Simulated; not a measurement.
# A two-dimensional sheet of GaP of the honeycomb type: a line through an energy map, part 2 of 2

One line of a two-coordinate grid on a two-dimensional sheet of GaP of the honeycomb type (2 atoms in the cell): lattice constant a of the sheet (both vectors scaled alike) is varied, at buckling: height of Ga1 above P2 = 0.000 Å.

DFT PBE, scalar-relativistic, plane waves, PAW.

## (7) Grid point (3.953 Å, 0.000 Å)

The input, input.yaml:

```yaml
crystal:
  lattice:
    - [3.953, 0.0, 0.0]
    - [-1.9765, 3.4233984212, 0.0]
    - [0.0, 0.0, 28.0]
  atoms:
    - { symbol: Ga, position: [0.3333333333, 0.6666666667, 0.5] }
    - { symbol: P, position: [0.6666666667, 0.3333333333, 0.5] }
  periodic: [true, true, false]
basis:
  ecutwfc: 420
kpoints:
  mp_grid: { grid: [9, 9, 1] }
hamiltonian:
  xc: pbe
scf:
  occupations: { method: gaussian, width: 0.02 }
output:
  forces: true
  stress: true
  eigenvalues: true
```

The run is started by

```console
$ dft run input.yaml --threads 1 --pin off --max-ram 3072MiB --backend cpu --events-out ev --progress --plain --runs-dir out
```

Standard output:

```text
Warning: RAYON_NUM_THREADS=1 ignored (pool sized by the plan → 1); use --threads N
Engine: dft, x86_64-unknown-linux-gnu
Pseudopotentials: kind: paw
Pseudopotential: Ga, paw, valence charge 13, recommended cutoff 420 eV (normal), Ga.paw
Pseudopotential: P, paw, valence charge 5, recommended cutoff 420 eV (normal), P.paw
Functional definition: PBE
  parameter kappa = 0.804
  parameter beta = 0.06672455060314922
  exchange = pbe_x(kappa = kappa, mu = beta*pi^2/3)
  correlation = pbe_c(beta = beta)
Crystal: 2 atoms, lattice volume = 378.915 Å³
Basis set: ecut = 420 eV, 7497 PW (Γ), exchange–correlation on 54×54×384 points (8 copies of the dense FFT grid, shifted against one another)
Bands: 13, of which v1, the nominal top of the filled ones, is band 9 counted from 1 (8 counted from 0)
Symmetry: 12 space group operations
Space group: P-6m2 (ITA 187), of the structure as read, at distance tolerance 7.2e-5 Å
k-points: 12 of 81 (time reversal used)
Non-local potential: Ga, projectors of the file, l = 0: 2, l = 1: 2, l = 2: 3, l = 3: 1
Non-local potential: P, projectors of the file, l = 0: 2, l = 1: 2, l = 2: 2
PAW form: soft (Blöchl's): semilocal exchange-correlation on the pseudo side does not see the compensation charge
PAW one-centre angular grid: Ga, 590 points (default); XC on 64 Gauss nodes
PAW one-centre angular grid: P, 110 points (default); XC on 64 Gauss nodes
Initial density: superposition of atomic densities (neutral atoms: chi_scale 0, normalization atom), corrected by the library's trained network
Initial wavefunctions: pseudopotential atomic-orbital guess
Functional: x = pbe(κ = 0.804, μ = 0.2195149727645171), c = pbe(β = 0.06672455060314922)
SCF iter   1: F=—  HF=-4538.662965 eV  |F-HF|=—  |Δ(HF+E_count)|=         —  Δρ=1.29e-3  dr2=1.30e-2  ethr=1.77e-3  ⟨swp⟩=11.1  Hψ=1367  notcnv=0
preconditioner: auto → none  [insulator: Δε(μ)=0.938 eV  Ē_g=14.772 eV  σ=0.020 eV  W_gap=1.00  n_scr=14 (ndim 8)  ℏωp=8.1 eV  f_vac=0.826  D(μ)=0.00/eV (n_scr^D=0)  ε∞_Penn≈1.3]
SCF iter   2: F=—  HF=-4538.660678 eV  |F-HF|=—  |Δ(HF+E_count)|=   2.29e-3  Δρ=4.77e-4  dr2=1.47e-3  ethr=7.25e-5  ⟨swp⟩=4.6  Hψ=516  notcnv=0
SCF iter   3: F=—  HF=-4538.660617 eV  |F-HF|=—  |Δ(HF+E_count)|=   6.15e-5  Δρ=2.29e-4  dr2=2.69e-4  ethr=8.17e-6  ⟨swp⟩=2.2  Hψ=321  notcnv=0
SCF iter   4: F=—  HF=-4538.660813 eV  |F-HF|=—  |Δ(HF+E_count)|=   1.97e-4  Δρ=9.59e-5  dr2=3.42e-5  ethr=1.49e-6  ⟨swp⟩=3.6  Hψ=394  notcnv=0
SCF iter   5: F=—  HF=-4538.660879 eV  |F-HF|=—  |Δ(HF+E_count)|=   6.52e-5  Δρ=2.10e-5  dr2=1.27e-6  ethr=1.90e-7  ⟨swp⟩=2.7  Hψ=333  notcnv=0
SCF iter   6: F=-4538.660884 eV  HF=-4538.660884 eV  |F-HF|=1.57e-8  |Δ(HF+E_count)|=   5.54e-6  Δρ=3.85e-6  dr2=5.65e-8  ethr=5.56e-10  ⟨swp⟩=9.1  Hψ=1176  notcnv=0
SCF 1 converged in 6 iterations: F = -4538.660884 eV  dr2 = 5.65e-8
SCF converged after 6 iterations
Free energy (F): -4538.660884 eV
Harris-Foulkes:  -4538.660884 eV  (|F-HF|=1.57e-8)
Internal energy: -4538.660884 eV  (E = F + TS)
E sigma→0 (E₀):  -4538.660884 eV
Fermi energy:    -4.838628 eV
--- Per-component energies (eV) ---
  E_band       = -279.191778
  E_kinetic    = 183.615874
  E_local      = -16056.080932  (includes V_loc(G=0)·N_el)
  E_nonlocal   = 458.142562
  E_hartree    = 7834.900254
  E_xc         = -129.166966
  E_vxc        = -116.710862  (∫ρ·V_xc dr)
  E_paw        = -2557.719138  (= ΣΔE_a)
  E_vpaw       = -417.960388  (= ΣTr[D̂ρ^β])
  E_aug_tail   = -0.000114  (compensation charges beyond the density's cutoff)
  E_ewald      = 5727.647576
  E_smearing   = -0.000000  (= −TS)
  E_closure    = 0.000000  (closes the sum)
  Σ components = -4538.660884   (vs F -4538.660884, Δ=0.00e0)
--- Forces (eV/Å), atoms counted from 1 ---
  atom   1  Ga    -0.00000000    -0.00000000    -0.00000000
  atom   2  P      0.00000000     0.00000000     0.00000000
  max |Σ_I F_I| component: 7.40e-17 eV/Å
--- 2D stress c σ (N/m, compression-positive) ---
       -0.835872       0.000000       0.000000
        0.000000      -0.835872       0.000000
        0.000000       0.000000       0.000000
  P = ½ c Tr σ = -0.8359 N/m
--- Band table (eV; the first three rows and the last of 12) ---
  k-point 0: bands = ["-20.1339", "-20.0003", "-20.0003", "-19.9467", "-19.9467", "-16.4242", "-7.4093", "-6.1858", "-6.1858", "-4.3500", "-1.0772", "-0.8415", "-0.8415"]
  k-point 1: bands = ["-20.1270", "-20.0025", "-19.9943", "-19.9487", "-19.9471", "-16.3055", "-7.3589", "-7.2780", "-6.4105", "-3.3898", "-1.0148 (-1.0148°)", "-0.7619", "-0.3473"]
  k-point 2: bands = ["-20.1117", "-20.0065", "-19.9790", "-19.9540", "-19.9482", "-15.9584", "-9.0404", "-6.8982", "-6.8799", "-2.9129", "-0.6205 (-0.6205°)", "-0.5954", "0.1817"]
  k-point 11: bands = ["-20.0555", "-20.0299", "-19.9615", "-19.9557", "-19.9536", "-14.5081", "-11.7426", "-9.1416", "-5.3275", "-2.9592", "0.0537", "0.6215", "1.9357"]
  ° read free of the cell's end (the report's vacuum.weakly_bound_levels)
```

It took 6.9 s on 1 thread of Intel Xeon Platinum 8259CL at 2.50GHz (Skylake/Cascade Lake), shared host; peak memory 0.5 GiB.

Read from this run: gap on the mesh 0.98 eV; ionisation potential 5.33 eV; electron affinity 4.35 eV.

## (8) Grid point (4.003 Å, 0.000 Å)

Changes to input.yaml since step 7:

```diff
@@ -2,4 +2,4 @@
   lattice:
-    - [3.953, 0.0, 0.0]
-    - [-1.9765, 3.4233984212, 0.0]
+    - [4.003, 0.0, 0.0]
+    - [-2.0015, 3.4666996913, 0.0]
     - [0.0, 0.0, 28.0]
```

The run is started by

```console
$ dft run input.yaml --threads 1 --pin off --max-ram 3072MiB --backend cpu --events-out ev --progress --plain --runs-dir out
```

Standard output, cut to the lines that bear on the results:

```text
Warning: RAYON_NUM_THREADS=1 ignored (pool sized by the plan → 1); use --threads N
[...]
[... 4 set-up lines as earlier in the session ...]
[...]
Crystal: 2 atoms, lattice volume = 388.562 Å³
Basis set: ecut = 420 eV, 7629 PW (Γ), exchange–correlation on 54×54×384 points (8 copies of the dense FFT grid, shifted against one another)
Bands: 13, of which v1, the nominal top of the filled ones, is band 9 counted from 1 (8 counted from 0)
[... 1 set-up line as earlier in the session ...]
Space group: P-6m2 (ITA 187), of the structure as read, at distance tolerance 7.3e-5 Å
k-points: 12 of 81 (time reversal used)
[...]
SCF iter   1: F=—  HF=-4538.632736 eV  |F-HF|=—  |Δ(HF+E_count)|=         —  Δρ=1.31e-3  dr2=1.36e-2  ethr=1.77e-3  ⟨swp⟩=10.8  Hψ=1312  notcnv=0
[...]
SCF iter   6: F=-4538.630967 eV  HF=-4538.630967 eV  |F-HF|=3.32e-8  |Δ(HF+E_count)|=   4.28e-6  Δρ=4.68e-6  dr2=6.37e-8  ethr=5.56e-10  ⟨swp⟩=14.5  Hψ=1084  notcnv=0
[...]
SCF converged after 6 iterations
Free energy (F): -4538.630967 eV
[...]
E sigma→0 (E₀):  -4538.630967 eV
Fermi energy:    -5.004188 eV
[...]
--- Forces (eV/Å), atoms counted from 1 ---
  atom   1  Ga     0.00000000     0.00000000    -0.00000000
  atom   2  P      0.00000000    -0.00000000     0.00000000
[...]
--- 2D stress c σ (N/m, compression-positive) ---
       -1.913783       0.000000       0.000000
        0.000000      -1.913783       0.000000
        0.000000       0.000000       0.000000
  P = ½ c Tr σ = -1.9138 N/m
--- Band table (eV; the first three rows and the last of 12) ---
  k-point 0: bands = ["-20.1546", "-20.0243", "-20.0243", "-19.9875", "-19.9875", "-16.3071", "-7.3195", "-6.2354", "-6.2354", "-4.6772", "-1.0662", "-0.9271", "-0.9271"]
[...]
  ° read free of the cell's end (the report's vacuum.weakly_bound_levels)
```

It took 6.9 s on 1 thread of Intel Xeon Platinum 8259CL at 2.50GHz (Skylake/Cascade Lake), shared host; peak memory 0.51 GiB.

This gives gap on the mesh 0.65 eV (a mesh can miss band crossings, so it may be none).

## (9) The run at (4.053 Å, 0.000 Å)

Changes to input.yaml since step 8:

```diff
@@ -2,4 +2,4 @@
   lattice:
-    - [4.003, 0.0, 0.0]
-    - [-2.0015, 3.4666996913, 0.0]
+    - [4.053, 0.0, 0.0]
+    - [-2.0265, 3.5100009615, 0.0]
     - [0.0, 0.0, 28.0]
```

The run is started by

```console
$ dft run input.yaml --threads 1 --pin off --max-ram 3072MiB --backend cpu --events-out ev --progress --plain --runs-dir out
```

Standard output, cut to the lines that bear on the results:

```text
[...]
SCF converged after 6 iterations
Free energy (F): -4538.579123 eV
[...]
E sigma→0 (E₀):  -4538.579123 eV
Fermi energy:    -5.161497 eV
[...]
--- Forces (eV/Å), atoms counted from 1 ---
  atom   1  Ga    -0.00000000    -0.00000000    -0.00000000
  atom   2  P      0.00000000     0.00000000     0.00000000
[...]
--- 2D stress c σ (N/m, compression-positive) ---
       -2.819760       0.000000       0.000000
        0.000000      -2.819760       0.000000
        0.000000       0.000000       0.000000
  P = ½ c Tr σ = -2.8198 N/m
--- Band table (eV; the first three rows and the last of 12) ---
  k-point 0: bands = ["-20.1784", "-20.0508", "-20.0508", "-20.0287", "-20.0287", "-16.1919", "-7.2324", "-6.2782", "-6.2782", "-4.9900", "-1.0546", "-1.0090", "-1.0090"]
[...]
  ° read free of the cell's end (the report's vacuum.weakly_bound_levels)
```

It took 7.3 s on 1 thread of Intel Xeon Platinum 8259CL at 2.50GHz (Skylake/Cascade Lake), shared host; peak memory 0.53 GiB.

From the log: gap on the mesh 0.34 eV (a mesh can miss band crossings, so it may be none).

## (10) Results

This closing draws on all 2 parts.

```
lattice constant a of the sheet (both vectors scaled alike) (Å)  step  energy (meV/atom)  slope (meV/atom per Å)  band gap on the k-mesh (eV)
                                                          3.702     3                158                   −1609                         2.42
                                                          3.753     4                 88                   −1150                         2.39
                                                          3.803     5                 41                    −752                         2.02
                                                          3.853     6                 12                    −401                         1.66
                                                          3.903     –                  0                     −92                         1.31
                                                          3.953     7                2.3                     179                         0.98
                                                          4.003     8                 17                     414                         0.65
                                                          4.053     9                 43                     618                         0.34
```

Energies count from the lowest point of the line. Rows without a step come from runs not printed here or follow by symmetry. Slopes come from the forces (and the stress, where the cell changes), not from differences of energies.

**Reading.** The lowest point of the line is at 3.903 Å. A fit to energies and slopes at the lowest point and its two neighbours puts the minimum at 3.9192 Å, with a curvature of about 5500 meV/atom per Å². The highest point computed, at 3.702 Å, lies 158 meV/atom above the lowest. This is one cut through a surface in two coordinates; the map's lowest point lies off it.

These are semilocal Kohn-Sham gaps, which aren't the measured quantity. Such gaps usually fall short of the measured ones.
